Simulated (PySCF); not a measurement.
# C₆H₇NOS: runs on many settings

Which settings matter for C₆H₇NOS (`C=CCC(=S)OCC#N`)?

Programs: PySCF 2.14.0, with density-fitted response routines of our own. Each step states its level of theory. These are calculated values for one molecule in the gas phase, unless marked as measured. Atoms are numbered from 0 throughout.

## 1. Starting geometry

16 atoms, charge 0, multiplicity 1; geometry from: GFN2-xTB.

Bonds of the start (Å): C0–C1 1.32, C1–C2 1.51, C2–C3 1.50, C3–S4 1.63, C3–O5 1.33, O5–C6 1.42, C6–C7 1.45, C7–N8 1.14, C0–H9 1.08, C0–H10 1.08, C1–H11 1.08, C2–H12 1.09, C2–H13 1.09, C6–H14 1.10, C6–H15 1.10.

## 2. Shielding tensors: PBE0/pcSseg-1

The job: settings as JSON, then the geometry in Å.

```
{"job": {"kind": "nmr", "xc": "PBE0", "basis": "pcSseg-1"}, "charge": 0, "multiplicity": 1}
C     -1.718692     1.463699     0.052338
C     -1.551242     0.249212    -0.437677
C     -1.029532    -0.924254     0.347709
C      0.127317    -1.563677    -0.368585
S     -0.036197    -2.944333    -1.209980
O      1.334298    -0.996016    -0.365195
C      1.574655     0.229335     0.314339
C      2.924006     0.664187     0.010142
N      3.982365     1.020572    -0.222952
H     -1.487407     1.706126     1.077915
H     -2.114781     2.266178    -0.545529
H     -1.800606     0.025555    -1.465933
H     -1.819840    -1.675025     0.416124
H     -0.749853    -0.614728     1.358727
H      1.488603     0.097363     1.403185
H      0.869307     1.004751    -0.016992
```

Method: GIAO PBE0/pcSseg-1 NMR shielding, non-relativistic, gas phase.

Run with:

```bash
> OMP_NUM_THREADS=1 python probes_run.py task.json out
```

This one command runs all jobs of the session in turn.

Log:

```text
coarse grid: 14632 points
cycle   1  E = -760.1230933746  dE =  1.421e+00  |g| = 7.195e-01  |ddm| = 3.790e+00
cycle   2  E = -759.7909436628  dE =  3.321e-01  |g| = 1.400e+00  |ddm| = 1.820e+00
cycle   3  E = -760.2360473388  dE = -4.451e-01  |g| = 2.492e-01  |ddm| = 1.298e+00
cycle   4  E = -760.2478471697  dE = -1.180e-02  |g| = 9.258e-02  |ddm| = 2.464e-01
cycle   5  E = -760.2494257743  dE = -1.579e-03  |g| = 2.515e-02  |ddm| = 7.782e-02
cycle   6  E = -760.2495633748  dE = -1.376e-04  |g| = 4.923e-03  |ddm| = 2.380e-02
cycle   7  E = -760.2495678888  dE = -4.514e-06  |g| = 2.492e-03  |ddm| = 5.969e-03
final grid: 138800 points
cycle   8  E = -760.3166176974  dE = -3.221e-05  |g| = 1.380e-02  |ddm| = 3.883e-02
cycle   9  E = -760.3165350316  dE =  8.267e-05  |g| = 2.306e-02  |ddm| = 3.090e-02
cycle  10  E = -760.3166589739  dE = -1.239e-04  |g| = 3.203e-03  |ddm| = 2.138e-02
cycle  11  E = -760.3166613999  dE = -2.426e-06  |g| = 6.389e-04  |ddm| = 2.974e-03
cycle  12  E = -760.3166614719  dE = -7.205e-08  |g| = 1.968e-04  |ddm| = 6.493e-04
cycle  13  E = -760.3166614803  dE = -8.390e-09  |g| = 5.348e-05  |ddm| = 2.431e-04
cycle  14  E = -760.3166614810  dE = -7.167e-10  |g| = 1.719e-05  |ddm| = 7.198e-05
converged SCF energy = -760.3166614810

GIAO shielding tensors (ppm)
atom      isotropic    diamagn.    paramagn.     s11        s22        s33       span
  0 C       58.088     254.588    -196.500    -55.704     70.477    159.492    215.196
  1 C       42.345     257.405    -215.061    -76.016     50.136    152.913    228.929
  2 C      131.230     250.954    -119.724    109.197    129.408    155.084     45.888
  3 C      -36.878     254.780    -291.658   -220.631     24.838     85.158    305.790
  4 S      -58.053    1056.301   -1114.354   -643.353    -45.191    514.386   1157.739
  5 O       92.692     394.109    -301.417   -118.204    174.444    221.835    340.039
  6 C      131.721     247.598    -115.876    110.220    114.661    170.283     60.062
  7 C       69.460     258.533    -189.073    -43.644    -42.171    294.195    337.839
  8 N      -48.318     338.722    -387.040   -226.917   -199.472    281.435    508.352
  9 H       26.172      31.390      -5.218     22.189     26.290     30.037      7.849
 10 H       25.981      29.036      -3.056     22.937     25.471     29.533      6.596
 11 H       25.546      31.336      -5.789     22.590     25.508     28.541      5.951
 12 H       27.296      29.922      -2.626     23.019     28.249     30.620      7.602
 13 H       28.317      31.960      -3.644     26.229     28.129     30.591      4.362
 14 H       27.126      28.800      -1.675     22.867     28.068     30.441      7.574
 15 H       26.040      31.032      -4.992     19.517     26.778     31.826     12.309
```

Run time: 23 s. Hardware: 1 thread of AMD EPYC 9R14, shared host; peak memory 0.85 GiB.

Shifts follow as δ = σ(reference) − σ, with reference shieldings (ppm) from runs at the same level and on the same kind of geometry: 1H TMS 31.72, 13C TMS 186.9, 15N NH3 267.7, 17O H2O 336.1, 33S CS2 504. The references are single molecules in the gas phase, so shifts against H2O, NH3, PH3, H3PO4 or CFCl3 are not on the usual liquid scales and can be off by tens of ppm. Atoms listed in one row are averaged.

```tsv
atoms	environment	σ (ppm)	δ (ppm)	δ scaled to CDCl3
C3	thiocarbonyl carbon	-36.9	223.8	212.1
C1	alkene CH	42.3	144.6	139.2
C0	terminal =CH2 carbon	58.1	128.8	123.8
C7	nitrile carbon	69.5	117.5	112.7
C2	allylic sp3 CH2	131.2	55.7	52.4
C6	sp3 CH2 bonded to O, α to a nitrile	131.7	55.2	52.0
H11	hydrogen on an alkene CH	25.55	6.17	5.92
H10	hydrogen on a terminal =CH2 carbon	25.98	5.74	5.51
H9	hydrogen on a terminal =CH2 carbon	26.17	5.55	5.33
H14, H15	hydrogen on an sp3 CH2 bonded to O, α to a nitrile	26.58	5.13	4.95
H12, H13	hydrogen on an allylic sp3 CH2	27.81	3.91	3.79
S4	thione sulfur	-58	562	–
O5	oxygen bound to a thiocarbonyl carbon	92.7	243.4	–
N8	nitrile nitrogen	-48.3	316.0	–
```

The scaled column applies a straight-line fit of computed shieldings to shifts measured in CDCl3, with any fitted terms for Cl, Br or S neighbours (root-mean-square error 0.16 ppm for H, 1.9 ppm for C).

The run also stored atomic charges by several schemes (e):

```tsv
atoms	Mulliken	IAO	Hirshfeld	ESP fit
C0	-0.14	-0.32	-0.09	-0.46
C1	-0.23	-0.13	-0.03	-0.03
C2	-0.17	-0.30	-0.08	-0.01
C3	0.05	0.13	0.11	0.16
S4	-0.10	-0.12	-0.17	-0.23
O5	-0.40	-0.27	-0.08	-0.35
C6	0.08	-0.10	0.04	0.47
C7	0.07	0.15	0.09	0.17
N8	-0.22	-0.20	-0.19	-0.37
```

Mayer bond orders: C0–C1 1.96, C1–C2 1.00, C2–C3 0.99, C3–S4 1.78, C3–O5 1.08, O5–C6 0.87, C6–C7 1.02, C7–N8 3.06.

## 3. Excited states and response: PBE0/def2-SVPD

Same as in step 2 but for these lines:

```diff
@@ -1,2 +1,2 @@
-{"job": {"kind": "nmr", "xc": "PBE0", "basis": "pcSseg-1"}, "charge": 0, "multiplicity": 1}
+{"job": {"kind": "uv", "xc": "PBE0", "basis": "def2-SVPD", "nstates": 6, "ntriplets": 2}, "charge": 0, "multiplicity": 1}
 C     -1.718692     1.463699     0.052338
```

Method: TDDFT PBE0/def2-SVPD, vertical, gas phase, core orbitals frozen in the response.

Log:

```text
coarse grid: 14632 points
cycle   1  E = -759.7942710198  dE =  1.345e+00  |g| = 6.932e-01  |ddm| = 6.776e+00
cycle   2  E = -759.4664122925  dE =  3.279e-01  |g| = 1.365e+00  |ddm| = 3.282e+00
cycle   3  E = -759.9030967486  dE = -4.367e-01  |g| = 2.358e-01  |ddm| = 2.398e+00
cycle   4  E = -759.9142539596  dE = -1.116e-02  |g| = 8.484e-02  |ddm| = 3.679e-01
cycle   5  E = -759.9155959730  dE = -1.342e-03  |g| = 2.512e-02  |ddm| = 1.227e-01
cycle   6  E = -759.9157406398  dE = -1.447e-04  |g| = 4.873e-03  |ddm| = 5.722e-02
cycle   7  E = -759.9157453067  dE = -4.667e-06  |g| = 2.339e-03  |ddm| = 1.252e-02
final grid: 138800 points
cycle   8  E = -760.0087110862  dE = -4.207e-05  |g| = 1.305e-02  |ddm| = 2.100e-01
cycle   9  E = -760.0086269584  dE =  8.413e-05  |g| = 2.230e-02  |ddm| = 6.548e-02
cycle  10  E = -760.0087510580  dE = -1.241e-04  |g| = 3.153e-03  |ddm| = 4.489e-02
cycle  11  E = -760.0087534710  dE = -2.413e-06  |g| = 6.212e-04  |ddm| = 6.115e-03
cycle  12  E = -760.0087535420  dE = -7.103e-08  |g| = 2.146e-04  |ddm| = 1.105e-03
cycle  13  E = -760.0087535523  dE = -1.030e-08  |g| = 6.312e-05  |ddm| = 5.038e-04
cycle  14  E = -760.0087535534  dE = -1.025e-09  |g| = 2.471e-05  |ddm| = 1.965e-04
cycle  15  E = -760.0087535535  dE = -1.216e-10  |g| = 1.028e-05  |ddm| = 4.410e-05
converged SCF energy = -760.0087535535

Static polarisability (au): isotropic 103.438, principal 74.241 105.477 130.596

Singlet excitations
state   eV       nm        f      main configurations
  1   3.0456    407.1   0.00023   H->L 0.98
  2   5.0848    243.8   0.01963   H->L+1 0.72, H-1->L 0.25
  3   5.3064    233.7   0.16459   H-1->L 0.46, H->L+1 0.22, H->L+2 0.15
  4   5.4809    226.2   0.00242   H-2->L 0.77, H->L+2 0.17
  5   5.6671    218.8   0.12906   H->L+2 0.64, H-1->L 0.18
  6   6.0648    204.4   0.03206   H->L+3 0.80, H-1->L+1 0.15

Triplet excitations (Tamm-Dancoff, eV): 2.6257 3.1959
```

It took 31 s on 1 thread of AMD EPYC 9R14, shared host; peak memory 0.97 GiB.

The orbitals next to the gap, with their largest atomic shares:

```tsv
orbital	eV	atoms
HOMO−3	-10.12	N8 42 %, C7 31 %, C6 9 %
HOMO−2	-8.57	C0 35 %, C1 33 %, C2 7 %
HOMO−1	-7.87	S4 51 %, C3 20 %, O5 17 %
HOMO	-6.79	S4 77 %, C3 12 %, C2 4 %
LUMO	-2.01	C3 35 %, S4 33 %, O5 12 %
LUMO+1	-0.68	C0 25 %, C1 24 %, H9 6 %
LUMO+2	-0.34	N8 24 %, C7 22 %, C6 14 %
```

With each of the 6 states as a Gaussian band of 0.4 eV half-width at 1/e, the curve within the window shown has maxima at 228 nm (ε 10,000) L/(mol cm). Beyond the last state computed it falls off for lack of states. The curve at chosen wavelengths:

| nm | ε (L/mol/cm) |
| --- | --- |
| 195 | 996 |
| 207 | 4289 |
| 220 | 9136 |
| 232 | 10019 |
| 245 | 5997 |
| 257 | 2193 |
| 270 | 466 |
| 282 | 82 |
| 295 | 10 |
| 307 | 1 |
| 320 | 0 |
| 332 | 0 |
| 345 | 1 |
| 357 | 3 |
| 370 | 5 |
| 382 | 7 |
| 395 | 9 |
| 407 | 9 |
| 420 | 9 |
| 432 | 8 |
| 445 | 6 |
| 457 | 5 |
| 470 | 3 |
| 482 | 2 |
| 495 | 2 |
| 507 | 1 |

Ground-state properties from the same run:

```tsv
property	computed
dipole moment (D)	5.54
polarisability (Å³)	15.33
HOMO–LUMO gap (eV)	4.77
−ε(HOMO) (eV)	6.79
```

## 4. Indirect couplings: mPW1PW91/cc-pVDZ

Same as in step 3 but for these lines:

```diff
@@ -1,2 +1,2 @@
-{"job": {"kind": "uv", "xc": "PBE0", "basis": "def2-SVPD", "nstates": 6, "ntriplets": 2}, "charge": 0, "multiplicity": 1}
+{"job": {"kind": "j", "xc": "mPW1PW91", "basis": "cc-pVDZ"}, "charge": 0, "multiplicity": 1}
 C     -1.718692     1.463699     0.052338
```

With the program's defaults for keys left out, this is: mPW1PW91/cc-pVDZ indirect spin-spin coupling, non-relativistic, gas phase.

Log:

```text
coarse grid: 14632 points
cycle   1  E = -760.7383353106  dE =  1.475e+00  |g| = 7.271e-01  |ddm| = 7.690e+00
cycle   2  E = -760.3878846899  dE =  3.505e-01  |g| = 1.413e+00  |ddm| = 2.935e+00
cycle   3  E = -760.8566666991  dE = -4.688e-01  |g| = 2.460e-01  |ddm| = 2.013e+00
cycle   4  E = -760.8689711677  dE = -1.230e-02  |g| = 8.590e-02  |ddm| = 3.990e-01
cycle   5  E = -760.8703612807  dE = -1.390e-03  |g| = 2.435e-02  |ddm| = 1.281e-01
cycle   6  E = -760.8704976844  dE = -1.364e-04  |g| = 5.161e-03  |ddm| = 4.423e-02
cycle   7  E = -760.8705031154  dE = -5.431e-06  |g| = 2.338e-03  |ddm| = 1.027e-02
final grid: 138800 points
cycle   8  E = -760.8886006713  dE = -2.897e-05  |g| = 1.015e-02  |ddm| = 7.537e-02
cycle   9  E = -760.8885397751  dE =  6.090e-05  |g| = 1.795e-02  |ddm| = 4.416e-02
cycle  10  E = -760.8886270838  dE = -8.731e-05  |g| = 2.596e-03  |ddm| = 2.887e-02
cycle  11  E = -760.8886287414  dE = -1.658e-06  |g| = 5.073e-04  |ddm| = 4.099e-03
cycle  12  E = -760.8886287848  dE = -4.344e-08  |g| = 2.071e-04  |ddm| = 8.806e-04
cycle  13  E = -760.8886287931  dE = -8.261e-09  |g| = 9.870e-05  |ddm| = 3.889e-04
cycle  14  E = -760.8886287951  dE = -1.987e-09  |g| = 3.562e-05  |ddm| = 1.446e-04
cycle  15  E = -760.8886287954  dE = -2.810e-10  |g| = 5.301e-06  |ddm| = 5.284e-05
converged SCF energy = -760.8886287954

Indirect spin-spin couplings (Hz)
  i      j    bonds     total        FC       PSO       DSO        SD
  0 C    9 H    1    153.301   152.542     0.067     0.692         -
  0 C   10 H    1    157.820   157.159     0.028     0.634         -
  0 C   11 H    2     -2.303    -0.570    -1.228    -0.504         -
  0 C   12 H    3      7.626     7.814     0.138    -0.326         -
  0 C   13 H    3      4.940     5.234    -0.370     0.076         -
  1 C    9 H    2     -3.964    -2.061    -1.433    -0.469         -
  1 C   10 H    2     -2.378    -0.541    -1.339    -0.498         -
  1 C   11 H    1    155.392   154.692    -0.246     0.945         -
  1 C   12 H    2     -9.369    -9.441     0.065     0.007         -
  1 C   13 H    2     -4.276    -4.066    -0.172    -0.037         -
  1 C   14 H    5     -0.469    -0.496     0.029    -0.002         -
  1 C   15 H    5     -0.229    -0.524    -0.262     0.556         -
  2 C    9 H    3      5.424     5.488    -0.139     0.075         -
  2 C   10 H    3      8.477     8.690     0.209    -0.422         -
  2 C   11 H    2      3.941     4.047    -0.008    -0.098         -
  2 C   12 H    1    151.614   150.194     0.378     1.041         -
  2 C   13 H    1    140.959   139.279     0.581     1.099         -
  2 C   14 H    4      0.364     0.259    -0.131     0.236         -
  2 C   15 H    4      0.281     0.133    -0.189     0.337         -
  3 C    9 H    4     -1.248    -1.277     0.101    -0.072         -
  3 C   10 H    4     -1.193    -1.180     0.172    -0.185         -
  3 C   11 H    3      2.458     2.186    -0.038     0.309         -
  3 C   12 H    2     -4.061    -3.829    -0.471     0.239         -
  3 C   13 H    2     -5.124    -5.260    -0.041     0.177         -
  3 C   14 H    3      0.083     0.144    -0.101     0.040         -
  3 C   15 H    3      1.078     1.128    -0.194     0.144         -
  4 S   12 H    3     -0.111     0.310    -0.453     0.033         -
  4 S   13 H    3      1.226     1.430    -0.102    -0.102         -
  5 O   12 H    3     -0.236    -0.484     0.020     0.228         -
  5 O   13 H    3      0.963     0.912     0.079    -0.028         -
  5 O   14 H    2     -2.309    -1.781    -0.558     0.030         -
  5 O   15 H    2     -2.078    -1.629    -0.461     0.013         -
  6 C    9 H    6      0.332     0.255    -0.124     0.201         -
  6 C   11 H    5     -0.158    -0.155     0.075    -0.078         -
  6 C   13 H    4      0.419     0.225    -0.208     0.402         -
  6 C   14 H    1    154.047   153.055    -0.099     1.091         -
  6 C   15 H    1    155.049   154.086    -0.172     1.135         -
  7 C   12 H    5     -0.259    -0.201     0.189    -0.247         -
  7 C   14 H    2     -7.224    -7.207    -0.080     0.062         -
  7 C   15 H    2     -7.693    -7.693    -0.091     0.090         -
  8 N   14 H    3     -1.967    -1.840    -0.316     0.189         -
  8 N   15 H    3     -2.022    -1.886    -0.315     0.179         -
  9 H   10 H    2     -2.783    -2.000     2.584    -3.367         -
  9 H   11 H    3     11.496    13.011     1.645    -3.160         -
  9 H   12 H    4     -3.268    -3.038     0.673    -0.904         -
  9 H   14 H    7      0.364     0.021    -0.613     0.956         -
  9 H   15 H    7      0.513    -0.049    -1.178     1.739         -
 10 H   11 H    3      7.179     7.559     0.187    -0.568         -
 10 H   12 H    4     -3.478    -3.022     1.043    -1.499         -
 10 H   13 H    4     -0.797    -0.238     0.974    -1.533         -
 10 H   14 H    7     -0.186     0.011     0.523    -0.720         -
 10 H   15 H    7      0.168     0.066    -0.290     0.392         -
 11 H   12 H    3      3.043     2.903     0.445    -0.305         -
 11 H   13 H    3      6.797     7.659     1.745    -2.608         -
 11 H   14 H    6     -0.312    -0.011     0.799    -1.100         -
 11 H   15 H    6      0.215     0.092    -0.206     0.329         -
 12 H   13 H    2    -12.553   -12.407     1.581    -1.727         -
 12 H   15 H    5     -0.300    -0.004     0.884    -1.180         -
 13 H   15 H    5      0.530     0.035    -0.812     1.308         -
 14 H   15 H    2    -13.344   -13.127     1.394    -1.612         -
```

Wall time 17 s (1 thread of AMD EPYC 9R14, shared host); peak memory 0.89 GiB.

This basis has no tight s functions, so the Fermi-contact terms are rough.

A choice of the couplings up to four bonds, sorted by the number of bonds, with means over like pairs; isotopes 13C, 1H, 15N, 17O, 33S:

```tsv
pair	bonds	J (Hz)	Fermi contact (Hz)	dihedral (°)
C0–H10	1	157.8	157.2	–
C1–H11	1	155.4	154.7	–
C6–H14	1	154.5	153.6	–
C0–H9	1	153.3	152.5	–
C2–H12	1	146.3	144.7	–
H14–H15	2	-13.3	-13.1	–
H12–H13	2	-12.6	-12.4	–
C7–H14	2	-7.5	-7.4	–
C1–H12	2	-6.8	-6.8	–
C3–H12	2	-4.6	-4.5	–
C1–H9	2	-4.0	-2.1	–
C2–H11	2	3.9	4.0	–
H9–H10	2	-2.8	-2.0	–
C1–H10	2	-2.4	-0.5	–
H9–H11	3	11.5	13.0	179
C2–H10	3	8.5	8.7	-179
H10–H11	3	7.2	7.6	1
C0–H12	3	6.3	6.5	–
C2–H9	3	5.4	5.5	0
H11–H12	3	4.9	5.3	–
C3–H11	3	2.5	2.2	53
N8–H14	3	-2.0	-1.9	–
H10–H12	4	-2.1	-1.6	–
H9–H12	4	-1.6	-1.5	–
C3–H9	4	-1.2	-1.3	–
C3–H10	4	-1.2	-1.2	–
```

Means hide unlike values in this fixed geometry: C1–H12 from -9.4 to -4.3 Hz. They hold only if the pairs exchange fast.

The spin-dipole term was not solved, so all couplings lack that part.

The response was solved for the nuclei of H alone, so couplings that need other nuclei can be missing.

Quadrupole couplings from the field gradients of the same density:

```tsv
atom	isotope	eQq/h (MHz)	η
S4	33S	37.6	0.19
O5	17O	-10.7	0.38
N8	14N	-3.990	0.20
```

Shifts (PBE0/pcSseg-1, scaled to CDCl3) and these couplings together give the proton spectrum at 600 MHz below.

1H NMR δ 5.92 (ddt, J = 11.5, 7.2, 4.9 Hz, 1H), 5.51 (dq, J = 7.2, 2.4 Hz, 1H), 5.33 (ddt, J = 11.5, 2.8, 1.6 Hz, 1H), 4.95 (s, 2H), 3.79 (dt, J = 4.9, 1.9 Hz, 2H). The letters are first-order; like nuclei with unlike couplings give more lines.

## 5. NMR shieldings: LDA/pcSseg-1

Same as in step 4 but for these lines:

```diff
@@ -1,2 +1,2 @@
-{"job": {"kind": "j", "xc": "mPW1PW91", "basis": "cc-pVDZ"}, "charge": 0, "multiplicity": 1}
+{"job": {"kind": "nmr", "xc": "LDA", "basis": "pcSseg-1", "pop": false, "scf": {"guess": "vsap"}, "grid": 3}, "charge": 0, "multiplicity": 1}
 C     -1.718692     1.463699     0.052338
```

Level: GIAO LDA/pcSseg-1 NMR shielding, non-relativistic, gas phase.

Log:

```text
final grid: 200232 points
cycle   1  E = -730.9567751174  dE =  2.266e+01  |g| = 8.025e+00  |ddm| = 3.936e+01
cycle   2  E = -648.5988954847  dE =  8.236e+01  |g| = 1.921e+01  |ddm| = 4.120e+01
cycle   3  E = -723.2247105389  dE = -7.463e+01  |g| = 1.007e+01  |ddm| = 1.365e+01
cycle   4  E = -751.4044759977  dE = -2.818e+01  |g| = 4.441e+00  |ddm| = 1.221e+01
cycle   5  E = -751.7260263955  dE = -3.216e-01  |g| = 4.068e+00  |ddm| = 1.149e+01
cycle   6  E = -755.2756263572  dE = -3.550e+00  |g| = 1.997e+00  |ddm| = 9.915e+00
cycle   7  E = -756.1335352891  dE = -8.579e-01  |g| = 9.396e-01  |ddm| = 2.683e+00
cycle   8  E = -756.3835149680  dE = -2.500e-01  |g| = 3.500e-01  |ddm| = 1.528e+00
cycle   9  E = -756.4002510693  dE = -1.674e-02  |g| = 2.436e-01  |ddm| = 4.331e-01
cycle  10  E = -756.4121260007  dE = -1.187e-02  |g| = 7.792e-02  |ddm| = 2.325e-01
cycle  11  E = -756.4136382714  dE = -1.512e-03  |g| = 2.328e-02  |ddm| = 1.092e-01
cycle  12  E = -756.4137487964  dE = -1.105e-04  |g| = 1.164e-02  |ddm| = 3.020e-02
cycle  13  E = -756.4137783882  dE = -2.959e-05  |g| = 4.074e-03  |ddm| = 1.172e-02
cycle  14  E = -756.4137820838  dE = -3.696e-06  |g| = 1.403e-03  |ddm| = 3.874e-03
cycle  15  E = -756.4137824846  dE = -4.008e-07  |g| = 4.764e-04  |ddm| = 1.325e-03
cycle  16  E = -756.4137825351  dE = -5.048e-08  |g| = 1.255e-04  |ddm| = 3.996e-04
cycle  17  E = -756.4137825311  dE =  4.004e-09  |g| = 1.818e-04  |ddm| = 2.533e-04
cycle  18  E = -756.4137825387  dE = -7.688e-09  |g| = 9.650e-06  |ddm| = 1.363e-04
cycle  19  E = -756.4137825387  dE =  6.821e-13  |g| = 1.072e-05  |ddm| = 2.228e-05
converged SCF energy = -756.4137825387

GIAO shielding tensors (ppm)
atom      isotropic    diamagn.    paramagn.     s11        s22        s33       span
  0 C       49.598     254.884    -205.285    -60.636     54.801    154.630    215.267
  1 C       32.306     257.546    -225.240    -82.339     32.941    146.315    228.654
  2 C      122.597     252.434    -129.837     98.468    121.418    147.904     49.436
  3 C      -35.548     255.366    -290.915   -209.177     27.536     74.996    284.173
  4 S     -117.654    1056.339   -1173.993   -748.804    -75.907    471.749   1220.553
  5 O       78.030     394.831    -316.802   -143.173    160.922    216.339    359.512
  6 C      125.059     250.172    -125.112    101.089    107.124    166.965     65.876
  7 C       64.065     257.411    -193.346    -49.256    -48.374    289.824    339.080
  8 N      -57.709     340.437    -398.146   -239.631   -208.019    274.524    514.155
  9 H       25.642      31.106      -5.464     21.704     25.972     29.252      7.548
 10 H       25.460      28.658      -3.198     22.568     25.174     28.638      6.070
 11 H       24.978      30.974      -5.995     21.976     25.055     27.904      5.928
 12 H       26.658      29.569      -2.911     22.388     27.823     29.764      7.376
 13 H       27.643      31.714      -4.071     25.454     27.476     29.999      4.545
 14 H       26.481      28.634      -2.154     22.347     27.443     29.652      7.305
 15 H       25.294      31.103      -5.808     18.847     26.049     30.987     12.139
```

Run time: 32 s. Hardware: 1 thread of AMD EPYC 9R14, shared host; peak memory 0.73 GiB.

This run: δ C3 218.9, C1 151.0, C0 133.7, C7 119.2, H11 6.30, H10 5.81 ppm.

[end of part 1 of 2]
